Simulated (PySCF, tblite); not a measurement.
# C₃H₅F₂GaS: geometry, infrared bands and NMR shifts

What infrared bands and NMR shifts should C₃H₅F₂GaS (`CS/C(F)=[CH]\[GaH][F]`) show?

Computed with tblite 0.8.0 and PySCF 2.14.0, with density-fitted response routines of our own, on a single molecule in the gas phase. Atoms count from 0, in the outputs and in this text.

## Step 1: The starting structure

12 atoms, charge 0, multiplicity 1; geometry from: force field or distance geometry start.

Bonds of the start (Å): C0–S1 1.78, S1–C2 1.80, C2–F3 1.38, C2–C4 1.33, C4–Ga5 2.16, Ga5–F6 1.96, C0–H7 1.11, C0–H8 1.12, C0–H9 1.11, C4–H10 1.08, Ga5–H11 1.63.

## Step 2: Geometry optimisation with GFN2-xTB

The job: settings as JSON, then the geometry in Å.

```
{"job": {"kind": "relax", "xc": "GFN2-xTB", "basis": "xTB"}, "charge": 0, "multiplicity": 1}
C     -1.973400     0.389000     1.082100
S     -0.274000     0.270900     0.570800
C     -0.074500    -0.450900    -1.063600
F     -1.167800    -0.824800    -1.815100
C      1.164800    -0.589000    -1.535500
Ga     2.692800     0.101300    -0.169800
F      2.929500    -0.739100     1.585100
H     -2.117200     1.362700     1.587900
H     -2.698300     0.219000     0.244900
H     -2.149600    -0.389400     1.857400
H      1.374800    -1.003800    -2.515200
H      2.294000     1.653400     0.145000
```

Launch:

```
$ OMP_NUM_THREADS=1 python probes_run.py task.json out
```

One launch serves the whole session: the jobs run in the order shown.

What it wrote:

```text
step      E/eV     max force
  0    -621.94917    2.132
  1    -622.15186    1.961
  2    -622.43577    1.436
  3    -622.57889    1.528
  4    -622.70703    1.105
  5    -622.77102    0.653
  6    -622.79943    0.522
  7    -622.81980    0.384
  8    -622.83669    0.349
  9    -622.84806    0.325
 10    -622.86409    0.311
 11    -622.87905    0.309
 12    -622.89051    0.285
 13    -622.89910    0.271
 14    -622.90724    0.240
 15    -622.91582    0.308
 16    -622.92614    0.378
 17    -622.93937    0.402
 18    -622.95550    0.421
 19    -622.96949    0.289
 20    -622.97963    0.285
 21    -622.98907    0.274
 22    -622.99815    0.287
 23    -623.00724    0.273
 24    -623.01436    0.188
 25    -623.01816    0.134
 26    -623.02040    0.138
 27    -623.02312    0.156
 28    -623.02632    0.158
 29    -623.02907    0.133
 30    -623.03120    0.123
 31    -623.03350    0.127
 32    -623.03660    0.175
 33    -623.04029    0.153
 34    -623.04375    0.167
 35    -623.04674    0.171
 36    -623.04984    0.164
 37    -623.05345    0.167
 38    -623.05660    0.157
 39    -623.05937    0.195
 40    -623.06217    0.186
 41    -623.06744    0.194
 42    -623.07146    0.197
 43    -623.07516    0.128
 44    -623.07774    0.124
 45    -623.08067    0.160
 46    -623.08510    0.239
 47    -623.09147    0.285
 48    -623.09535    0.218
 49    -623.09954    0.222
 50    -623.10172    0.152
 51    -623.10612    0.137
 52    -623.10855    0.150
 53    -623.11306    0.178
 54    -623.11664    0.170
 55    -623.11998    0.218
 56    -623.12426    0.236
 57    -623.12891    0.182
 58    -623.13372    0.187
 59    -623.13545    0.150
 60    -623.13704    0.130
 61    -623.13908    0.125
 62    -623.14289    0.129
 63    -623.14654    0.155
 64    -623.14956    0.145
 65    -623.15228    0.148
 66    -623.15538    0.184
 67    -623.15932    0.175
 68    -623.16407    0.189
 69    -623.17029    0.244
 70    -623.17908    0.330
 71    -623.19191    0.523
 72    -623.20929    0.677
 73    -623.22109    0.665
 74    -623.24782    0.434
 75    -623.26189    0.446
 76    -623.26951    0.345
 77    -623.26199    0.430
 78    -623.28188    0.193
 79    -623.28596    0.193
 80    -623.29119    0.179
 81    -623.29431    0.170
 82    -623.29635    0.115
 83    -623.29777    0.078
 84    -623.29895    0.049
 85    -623.29920    0.042
 86    -623.29936    0.037
 87    -623.29967    0.035
 88    -623.29983    0.033
 89    -623.30013    0.042
 90    -623.30031    0.036
 91    -623.30046    0.030
 92    -623.30061    0.032
 93    -623.30083    0.034
 94    -623.30106    0.028
 95    -623.30122    0.021
 96    -623.30131    0.019
 97    -623.30137    0.020
 98    -623.30144    0.020
 99    -623.30150    0.019
100    -623.30156    0.018
101    -623.30162    0.019
102    -623.30170    0.019
103    -623.30181    0.019
104    -623.30196    0.026
105    -623.30216    0.033
106    -623.30238    0.036
107    -623.30257    0.033
108    -623.30272    0.031
109    -623.30284    0.023
110    -623.30294    0.020
111    -623.30302    0.016
112    -623.30306    0.010
113    -623.30307    0.008
```

The steps of the relaxation: (not every step is listed)

```csv
step,energy from step 0 (eV),largest force (eV/Å)
0,0.0000,2.1316
1,-0.2027,1.9606
2,-0.4866,1.4356
3,-0.6297,1.5284
4,-0.7579,1.1050
5,-0.8219,0.6531
6,-0.8503,0.5224
7,-0.8706,0.3837
8,-0.8875,0.3493
18,-1.0063,0.4207
28,-1.0772,0.1583
38,-1.1074,0.1573
48,-1.1462,0.2185
58,-1.1846,0.1871
68,-1.2149,0.1886
78,-1.3327,0.1932
88,-1.3507,0.0330
98,-1.3523,0.0203
108,-1.3536,0.0306
109,-1.3537,0.0231
110,-1.3538,0.0196
111,-1.3538,0.0160
112,-1.3539,0.0104
113,-1.3539,0.0079
```

Distances of close pairs at the start and the end, largest changes first:

```csv
bond,before (Å),after (Å),change (Å)
S1–Ga5,3.063,2.595,-0.467
Ga5–F6,1.960,1.755,-0.205
C4–Ga5,2.163,2.024,-0.138
Ga5–H11,1.633,1.533,-0.100
C0–S1,1.779,1.824,+0.046
C2–F3,1.378,1.341,-0.037
C0–H8,1.120,1.086,-0.034
C0–H9,1.113,1.089,-0.024
```

The next job starts from the end point, and lists it.

## Step 3: Harmonic vibrations with GFN2-xTB

The job: settings as JSON, then the geometry in Å.

```
{"job": {"kind": "ir", "xc": "GFN2-xTB", "basis": "xTB"}, "charge": 0, "multiplicity": 1}
C     -1.500604     0.221394     1.058021
S     -0.587438     1.172850    -0.202632
C     -0.222102    -0.159430    -1.346743
F     -1.251517    -0.499489    -2.135942
C      0.990522    -0.689256    -1.358947
Ga     1.835650     0.324252     0.176337
F      1.650493    -0.484579     1.722469
H     -1.747855     0.917982     1.853091
H     -2.407431    -0.166079     0.603047
H     -0.872103    -0.582111     1.438677
H      1.216161    -1.485785    -2.057453
H      2.897422     1.429564     0.224049
```

What it wrote:

```text
mode    cm-1     km/mol
  1      68.8      6.41
  2     102.1      8.93
  3     106.9      2.81
  4     163.9      0.22
  5     166.2      3.22
  6     177.8     28.93
  7     197.0     14.90
  8     287.5     10.38
  9     352.7     43.68
 10     377.4     79.19
 11     460.0     97.48
 12     492.6      7.73
 13     502.9     88.03
 14     585.4     19.49
 15     651.6     27.28
 16     708.1      4.68
 17     803.7     44.93
 18     951.7     12.22
 19     955.6      6.03
 20    1014.0    136.86
 21    1113.1     50.93
 22    1310.5      0.13
 23    1418.5     11.18
 24    1430.0     10.32
 25    1618.7    154.60
 26    1751.9    372.95
 27    3000.1      0.71
 28    3030.5     10.83
 29    3041.7      0.16
 30    3056.3      0.74
```

The strongest bands and the atoms that carry them (share of the mass-weighted mode):

```csv
cm⁻¹,km/mol,atoms
377,79.2,H11 74 %
460,97.5,"F6 75 %, Ga5 22 %"
503,88.0,H11 83 %
804,44.9,"H10 80 %, C4 16 %"
1014,136.9,"C2 36 %, F3 33 %, C4 16 %, H10 14 %"
1113,50.9,"H10 56 %, C2 28 %, C4 13 %"
1619,154.6,"C2 57 %, C4 41 %"
1752,372.9,H11 98 %
```

## Step 4: Shielding tensors: PBE0/pcSseg-1

Settings changed since step 3:

```diff
@@ -1,2 +1,2 @@
-{"job": {"kind": "ir", "xc": "GFN2-xTB", "basis": "xTB"}, "charge": 0, "multiplicity": 1}
+{"job": {"kind": "nmr", "xc": "PBE0", "basis": "pcSseg-1"}, "charge": 0, "multiplicity": 1}
 C     -1.500604     0.221394     1.058021
```

Method: GIAO PBE0/pcSseg-1 NMR shielding, non-relativistic, gas phase.

What it wrote:

```text
coarse grid: 52232 points
cycle   1  E = -2638.9260475942  dE =  2.367e-01  |g| = 1.232e+00  |ddm| = 3.410e+00
cycle   2  E = -2638.5873903822  dE =  3.387e-01  |g| = 1.906e+00  |ddm| = 1.740e+00
cycle   3  E = -2639.0912526335  dE = -5.039e-01  |g| = 2.745e-01  |ddm| = 1.270e+00
cycle   4  E = -2639.1023324820  dE = -1.108e-02  |g| = 7.978e-02  |ddm| = 2.079e-01
cycle   5  E = -2639.1030176931  dE = -6.852e-04  |g| = 1.208e-02  |ddm| = 5.084e-02
cycle   6  E = -2639.1030454491  dE = -2.776e-05  |g| = 4.719e-03  |ddm| = 1.550e-02
cycle   7  E = -2639.1030490362  dE = -3.587e-06  |g| = 1.454e-03  |ddm| = 4.244e-03
final grid: 108728 points
cycle   8  E = -2639.1031095502  dE =  2.990e-07  |g| = 2.207e-03  |ddm| = 3.066e-03
cycle   9  E = -2639.1031082943  dE =  1.256e-06  |g| = 3.507e-03  |ddm| = 3.713e-03
cycle  10  E = -2639.1031102743  dE = -1.980e-06  |g| = 2.886e-04  |ddm| = 2.435e-03
cycle  11  E = -2639.1031102933  dE = -1.891e-08  |g| = 4.590e-05  |ddm| = 2.639e-04
cycle  12  E = -2639.1031102937  dE = -4.852e-10  |g| = 1.004e-05  |ddm| = 4.898e-05
converged SCF energy = -2639.1031102937

GIAO shielding tensors (ppm)
atom      isotropic    diamagn.    paramagn.     s11        s22        s33       span
  0 C      160.941     252.191     -91.250    136.337    159.809    186.678     50.340
  1 S      453.808    1057.757    -603.949    252.166    409.158    700.100    447.934
  2 C       20.833     255.577    -234.744    -82.716     53.022     92.195    174.911
  3 F      216.215     474.551    -258.336    130.349    232.548    285.747    155.398
  4 C       50.590     263.474    -212.884    -29.707     51.362    130.114    159.820
  5 Ga    1540.275    2636.681   -1096.406   1289.651   1565.851   1765.323    475.672
  6 F      366.549     477.730    -111.180    289.327    385.775    424.547    135.220
  7 H       29.572      29.435       0.137     25.095     25.716     37.904     12.810
  8 H       28.780      29.806      -1.026     23.582     27.028     35.731     12.149
  9 H       28.350      30.188      -1.838     22.529     29.399     33.121     10.591
 10 H       25.231      30.569      -5.338     23.302     24.642     27.750      4.447
 11 H       26.557      27.125      -0.567     19.845     21.033     38.795     18.950
```

Wall time 19 s (1 thread of AMD EPYC 9B45, shared host); peak memory 0.77 GiB.

Shifts follow as δ = σ(reference) − σ, with reference shieldings (ppm) from runs at the same level and on the same kind of geometry: 1H TMS 31.72, 13C TMS 186.9, 19F CFCl3 170.9, 33S CS2 504. The references are single molecules in the gas phase, so shifts against H2O, NH3, PH3, H3PO4 or CFCl3 are not on the usual liquid scales and can be off by tens of ppm. Atoms listed in one row are averaged.

```csv
atoms,environment,σ (ppm),δ (ppm)
C2,fully substituted alkene carbon,20.8,166.1
C4,alkene CH,50.6,136.3
C0,methyl carbon bonded to S,160.9,26.0
H10,hydrogen on an alkene CH,25.23,6.49
H11,,26.56,5.16
"H7, H8, H9",hydrogen on a methyl carbon bonded to S,28.90,2.82
S1,,454,50
F3,vinylic fluorine,216.2,-45.3
F6,fluorine bonded to Ga,366.5,-195.6
Ga5,,1540,–
```

Charges from the same density, by scheme (e):

```csv
atoms,Mulliken,IAO,Hirshfeld,ESP fit
C0,-0.36,-0.50,-0.10,-0.15
S1,-0.05,0.25,0.12,-0.14
C2,0.13,0.16,0.05,0.32
F3,-0.25,-0.26,-0.08,-0.15
C4,-0.43,-0.46,-0.19,-0.65
Ga5,0.95,0.80,0.42,0.85
F6,-0.52,-0.56,-0.32,-0.45
```

Mayer bond orders: C0–S1 0.94, S1–C2 0.99, C2–F3 0.95, C2–C4 1.82, C4–Ga5 0.67, Ga5–F6 0.79.

The fields below are evaluated on a grid from the run's orbitals.

Frontier orbitals at PBE0/pcSseg-1, with the share of their density that lies nearest to each atom:

```csv
orbital,energy (eV),lies on
HOMO,-8.03,C4 30 %; S1 23 %; C2 22 %
LUMO,-0.80,"C2, C4 about 25 % each; S1 19 %; C0 8 %"
```

ELF in a plane through or near 6 of the atoms.

Values, 10 rows by 14 columns:
```
0.00 0.00 0.00 0.00 0.00 0.00 0.00 0.00 0.00 0.00 0.00 0.00 0.00 0.00
0.00 0.00 0.00 0.00 0.00 0.00 0.03 0.03 0.00 0.00 0.00 0.00 0.00 0.00
0.00 0.00 0.00 0.01 0.04 0.03 0.78 0.83 0.62 0.07 0.00 0.00 0.00 0.00
0.00 0.00 0.01 0.27 0.61 0.42 0.43 0.72 0.38 0.01 0.10 0.04 0.00 0.00
0.00 0.00 0.03 0.35 0.66 0.54 0.46 0.72 0.10 0.54 0.99 0.97 0.05 0.00
0.00 0.00 0.02 0.23 0.21 0.14 0.15 0.47 0.66 0.44 0.67 0.28 0.03 0.00
0.00 0.01 0.28 0.49 0.33 0.68 0.12 0.06 0.09 0.65 1.00 0.97 0.10 0.00
0.00 0.00 0.39 0.88 0.49 0.10 0.13 0.02 0.00 0.02 0.16 0.04 0.00 0.00
0.00 0.00 0.00 0.05 0.04 0.00 0.00 0.00 0.00 0.00 0.00 0.00 0.00 0.00
0.00 0.00 0.00 0.00 0.00 0.00 0.00 0.00 0.00 0.00 0.00 0.00 0.00 0.00
```
The map spans 10.1 Å across and 10.2 Å up, centred on the molecule. Atoms in the plane (x, y in Å): C0 (1.8, -0.3), C2 (-0.4, 1.3), F3 (0.2, 2.5), Ga5 (-1.5, -1.1), H7 (2.4, -1.1), H8 (2.4, 0.6).

On the surface of density 0.002 e/bohr³ the electrostatic potential runs from -1.66 V near F6 to 1.48 V near Ga5.

## Step 5: Outcome

| quantity | value |
| --- | --- |
| strongest single infrared mode (GFN2-xTB) | 1752 cm⁻¹, 373 km/mol |
| zero-point energy (GFN2-xTB) | 42.7 kcal/mol |
| 13C shifts against TMS (PBE0/pcSseg-1) | 166.1, 136.3, 26.0 ppm |
| 1H shifts against TMS (PBE0/pcSseg-1, means over atoms taken as alike) | 6.49, 5.16, 2.82 ppm |
| 33S shifts against CS2 (PBE0/pcSseg-1) | 50 ppm |
| 19F shifts against CFCl3 (PBE0/pcSseg-1) | -45.3, -195.6 ppm |
| shieldings of Ga (PBE0/pcSseg-1) | Ga5 1540.3 ppm |
| surface potential, least and greatest | -1.66 V and 1.48 V |

**Reading.** The optimisation took 113 steps and gained 1.354 eV; among the close pairs (by a distance rule), S1–Ga5 changed most, from 3.063 to 2.595 Å. No mode is imaginary among the 30: a minimum at this level. The strongest single mode, at 1752 cm⁻¹, moves mainly H11. Unscaled tight-binding wavenumbers are off by several per cent, some by more. Its intensities can rank the bands wrongly. The most deshielded hydrogen is H10 (hydrogen on an alkene CH), at 6.49 ppm: a vinylic proton, deshielded by the sp2 carbon and the C=C anisotropy. At PBE0/pcSseg-1: Shielding is most anisotropic at Ga5 (span 476 ppm, paramagnetic term -1096 ppm). At PBE0/pcSseg-1, counted by nearest atom on the grid, the HOMO lies on C4 30 %; S1 23 %, the LUMO on C2, C4 about 25 % each; S1 19 %. Spin-orbit coupling is left out, which matters for shieldings and couplings at and beside the heavy atoms.
